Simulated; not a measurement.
This script makes an atomisation energy of BH5SSeSi, SMILES SB[SiH2][SeH] with the program, Python API.

The script, `run_tae.py`:
```python
from collections import Counter

import dft as az


def energy_of(molecule, charge=0, unpaired=0):
    calc = (
        molecule.calculation()
        .basis(gaussian="6-31G*")
        .functional("r2scan")
    )
    if charge:
        calc = calc.charge(charge)
    if unpaired:
        calc = calc.spin("collinear", total=unpaired)
    return calc.run(threads=1).report["free_energy_ev"]

geometry = (
    az.Crystal.molecule()
    .atom("S", (-1.8283, 1.1297, 0.1906))
    .atom("B", (-0.3493, 0.727, -0.8202))
    .atom("Si", (0.9394, -0.4844, -0.0944))
    .atom("Se", (0.0686, -2.4923, 0.3349))
    .atom("H", (-1.224, 2.2592, 0.7649))
    .atom("H", (-0.1827, 1.2129, -1.8929))
    .atom("H", (1.5281, 0.0743, 1.1765))
    .atom("H", (2.1075, -0.6455, -1.0505))
    .atom("H", (-0.9709, -1.8273, 1.374))
)

unpaired = {"S": 2, "B": 1, "Si": 2, "Se": 2, "H": 1}
counts = Counter(site.symbol for site in geometry.cartesian_sites)
atom_energy = {s: energy_of(az.Crystal.molecule().atom(s, (0, 0, 0)), 0, unpaired[s]) for s in counts}
whole = energy_of(geometry, 0, 0)
for s, e in atom_energy.items():
    print(f"{s:2s} x{counts[s]}  {e:14.5f} eV")
print(f"BH5SSeSi: {whole:.5f} eV")
split = sum(counts[s] * e for s, e in atom_energy.items()) - whole
print(f"atomisation energy (no zero-point term): {96.485332 * split:.1f} kJ/mol, {split / sum(counts.values()):.3f} eV an atom")
```

What does it cost to take this molecule apart into atoms?

2579.9 kJ/mol from the electronic energies, without the zero-point term.

The run itself:

```console
$ python run_tae.py
S  x1    -10831.68955 eV
B  x1      -670.13826 eV
Si x1     -7872.84156 eV
Se x1    -65339.38624 eV
H  x5       -13.55744 eV
BH5SSeSi: -84808.58146 eV
atomisation energy (no zero-point term): 2579.9 kJ/mol, 2.971 eV an atom
```

Reading the output:
- Total energies depend on the basis set; only differences at equal settings carry meaning.
- The geometry is a force-field or estimated start, not a minimum of this method, and the basis set is short of its limit. All parts are taken at fixed geometry, without zero-point energy.
- The spin-orbit lowering of heavy atoms is left out.
- Hardware and time: 16 s on 1 thread of Arm Neoverse V2, with other jobs on the host, peak memory 0.22 GiB.
